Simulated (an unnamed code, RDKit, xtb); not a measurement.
# CH7F2PSi2: ranking a sample of isomers, part 2 of 2

Which of a sample of isomers of CH7F2PSi2 is the most stable in the gas at 298.15 K, and what are its properties? The sample is small against all isomers, and the most stable one of this formula need not be in it.

xtb, the unnamed code and PySCF; isolated molecules. The steps go on from the part before.

**10. c831b at MP2/def2-TZVPP**

input.yaml reads:

```yaml
crystal:
  periodic: [false, false, false]
  atoms:
    - {symbol: C, position_ang: [-1.375379, 0.555302, 0.639721]}
    - {symbol: F, position_ang: [-0.836675, -0.228822, -2.021239]}
    - {symbol: F, position_ang: [-0.871827, 2.311557, -1.515444]}
    - {symbol: P, position_ang: [0.446546, -0.280221, 3.345824]}
    - {symbol: Si, position_ang: [-1.595607, 0.911207, -1.158581]}
    - {symbol: Si, position_ang: [0.303491, -0.194210, 1.085857]}
    - {symbol: H, position_ang: [-2.994573, 0.983873, -1.638241]}
    - {symbol: H, position_ang: [-1.513307, 1.499846, 1.194245]}
    - {symbol: H, position_ang: [-2.164395, -0.137469, 0.979306]}
    - {symbol: H, position_ang: [0.382260, -1.593503, 0.574330]}
    - {symbol: H, position_ang: [1.393537, 0.614223, 0.461015]}
    - {symbol: H, position_ang: [1.830092, -0.637879, 3.345762]}
    - {symbol: H, position_ang: [0.715026, 1.118718, 3.469112]}
basis:
  gaussian: {orbitals: def2-TZVPP}
correlation: {method: mp2, frozen_orbitals: {H: 0, Si: 5, F: 1, C: 1, P: 5}}
```

Launch:

```console
dft run input.yaml --threads 4 --pin off --max-ram 7830MiB --events-out events.jsonl --progress --plain --runs-dir runs
```

The program printed:

```text
Warning: RAYON_NUM_THREADS=4 ignored (pool sized by the plan → 4); use --threads N
Functional definition: HF
  name "HF"
  exchange = exact_x
  correlation = 0
1860 factors; integrals over basis functions are off by at most 1.1e-3 eV
mean field evaluation 1: about -31553.1946 eV, gradient 4.3e1 eV
mean field evaluation 2: about -31553.5448 eV, gradient 4.3e1 eV
mean field evaluation 4: about -31557.7191 eV, gradient 4.1e0 eV
mean field evaluation 8: about -31557.8097 eV, gradient 3.2e-1 eV
mean field evaluation 16: about -31557.8104 eV, gradient 1.6e-6 eV
mean field -31557.81041011 eV, -1159.7281419192 hartree, gradient 1.6e-6 eV, S^2 0.000000; 0 other end points of the search recorded, 0 dependent functions left out
18 core orbitals not correlated: weight in the atoms' cores, before any rotation towards them, 1.000 or more for the frozen orbitals, at most 0.000 for the correlated occupied ones
reference -31557.81041011 eV, -1159.7281419192 hartree; 19, 19 occupied and 280, 280 virtual orbitals, 1860 factors
second order -29.22514004 eV of doubles, -0.00000000 eV of singles
Total energy: -31587.03555015 eV, -1160.8021460062 hartree
```

Run time: 6.6 s. Hardware: 4 threads of Arm Neoverse V1, shared host; peak memory 0.96 GiB.

**11. c421c at CCSD(T)/def2-SVP**

input.yaml reads:

```yaml
crystal:
  periodic: [false, false, false]
  atoms:
    - {symbol: C, position_ang: [-0.086559, 0.871703, 1.540996]}
    - {symbol: F, position_ang: [-0.022925, 1.883322, 0.571356]}
    - {symbol: F, position_ang: [1.236934, -1.537374, 2.240645]}
    - {symbol: P, position_ang: [0.663662, -1.319132, -0.891389]}
    - {symbol: Si, position_ang: [-1.873166, 0.218141, 1.627295]}
    - {symbol: Si, position_ang: [1.242612, -0.395563, 1.076760]}
    - {symbol: H, position_ang: [0.174157, 1.313430, 2.521779]}
    - {symbol: H, position_ang: [-2.791948, 1.340059, 1.977588]}
    - {symbol: H, position_ang: [-1.937429, -0.850050, 2.667303]}
    - {symbol: H, position_ang: [-2.253375, -0.341729, 0.297638]}
    - {symbol: H, position_ang: [2.588033, 0.243783, 1.088327]}
    - {symbol: H, position_ang: [0.487344, -0.009120, -1.438223]}
    - {symbol: H, position_ang: [2.011097, -1.435157, -1.350197]}
basis:
  gaussian:
    orbitals: def2-SVP
correlation:
  method: ccsd_t
  frozen_orbitals: {H: 0, Si: 5, F: 1, C: 1, P: 5}
```

Launch:

```console
dft run input.yaml --threads 4 --pin off --max-ram 7830MiB --events-out events.jsonl --progress --plain --runs-dir runs
```

The program printed (excerpt; [...] marks lines left out):

```text
Warning: RAYON_NUM_THREADS=4 ignored (pool sized by the plan → 4); use --threads N
[... 2 set-up lines as earlier in the session ...]
[...]
1255 factors; integrals over basis functions are off by at most 1.2e-3 eV
[...]
mean field -31537.57492309 eV, -1158.9845014876 hartree, gradient 5.4e-6 eV, S^2 0.000000; 0 other end points of the search recorded, 0 dependent functions left out
18 core orbitals not correlated: weight in the atoms' cores, before any rotation towards them, 1.000 or more for the frozen orbitals, at most 0.000 for the correlated occupied ones
reference -31537.57492309 eV, -1158.9845014876 hartree; 19, 19 occupied and 94, 94 virtual orbitals, 1255 factors
second order -22.40183153 eV of doubles, -0.00000000 eV of singles
cycle   1  -23.50513913 eV  change    -1.1e0 eV  update   1.2e-1
[...]
cycle   9  -24.30364186 eV  change   -2.3e-5 eV  update   2.0e-5
perturbative correction -0.57893829 eV, -0.0212755899 hartree
Total energy: -31562.45750325 eV, -1159.8989194423 hartree
```

Wall time 13 s (4 threads of Arm Neoverse V1, shared host); peak memory 0.8 GiB.

**12. Free energies and the winner**

Energies in kcal/mol from c831b; G adds the thermal terms to the CCSD(T)/def2-SVP + MP2/def2-TZVPP - MP2/def2-SVP energy. The columns left of the relaxed level are at the tight-binding geometries.

```csv
label,SMILES,spin,GFN2-xTB,HF/STO-3G,r2SCAN-D4/def2-SVP,PBE0-D3(BJ)/def2-SVP,HF/def2-SVP,MP2/def2-SVP,CCSD(T)/def2-SVP + MP2/def2-TZVPP - MP2/def2-SVP,G,share at equilibrium,T1
c831b,F[SiH](F)C[SiH2]P,singlet,0.0,0.0,0.0,0.0,0.0,0.0,0.0,0.0,100.0 %,0.012
c421c,F[C@@H]([SiH3])[Si@@H](F)P,singlet,47.5,31.6,63.9,62.6,66.9,69.2,70.0,67.8,< 0.1 %,0.012
```

Lowest found: c831b, `F[SiH](F)C[SiH2]P`, a singlet. Bond lengths: C1–Si5 1.846 Å, F2–Si5 1.619 Å, F3–Si5 1.616 Å, C1–Si6 1.892 Å, P4–Si6 2.266 Å, Si5–H7 1.481 Å, C1–H8 1.104 Å, C1–H9 1.104 Å, Si6–H10 1.492 Å, Si6–H11 1.494 Å, P4–H12 1.429 Å, P4–H13 1.430 Å. Some angles: C1–Si5–F2 109.1°, C1–Si5–F3 109.2°, F2–Si5–F3 106.4°, Si5–C1–Si6 114.3°, C1–Si6–P4 107.8°, C1–Si5–H7 116.0°, F2–Si5–H7 107.8°, F3–Si5–H7 108.0°, Si5–C1–H8 108.0°, Si5–C1–H9 109.6°.

```xyz
13

C    -1.3754    0.5553    0.6397
F    -0.8367   -0.2288   -2.0212
F    -0.8718    2.3116   -1.5154
P     0.4465   -0.2802    3.3458
Si   -1.5956    0.9112   -1.1586
Si    0.3035   -0.1942    1.0859
H    -2.9946    0.9839   -1.6382
H    -1.5133    1.4998    1.1942
H    -2.1644   -0.1375    0.9793
H     0.3823   -1.5935    0.5743
H     1.3935    0.6142    0.4610
H     1.8301   -0.6379    3.3458
H     0.7150    1.1187    3.4691
```

**13. What came out**

This closing draws on all 2 parts.

| quantity | value |
| --- | --- |
| lowest structure found | F[SiH](F)C[SiH2]P, singlet |
| next finalist | F[C@@H]([SiH3])[Si@@H](F)P, singlet, 67.8 kcal/mol higher in G |
| share at equilibrium, among the finalists | 100.0 % |
| funnel | 16 starts, 16 minima at GFN2-xTB, 6 screening runs, 3 relaxed, 2 ranked |

**Reading.** The search ends on `F[SiH](F)C[SiH2]P`. Among the finalists first place is clear (67.8 kcal/mol); structures outside the list aren't covered. GFN2-xTB, HF/STO-3G, r2SCAN-D4/def2-SVP, PBE0-D3(BJ)/def2-SVP, HF/def2-SVP and MP2/def2-SVP already put its bonding pattern lowest among the structures in one piece. 2 minima inside the window were never screened. Lowest found is not proven lowest: the search is finite, and each finalist counts with one conformer. Only 4 drawn patterns were tried, so whole families of isomers are missing, and the result ranks this sample alone. The lowest isomer need not be the one that is made and kept in a bottle, which depends on barriers.
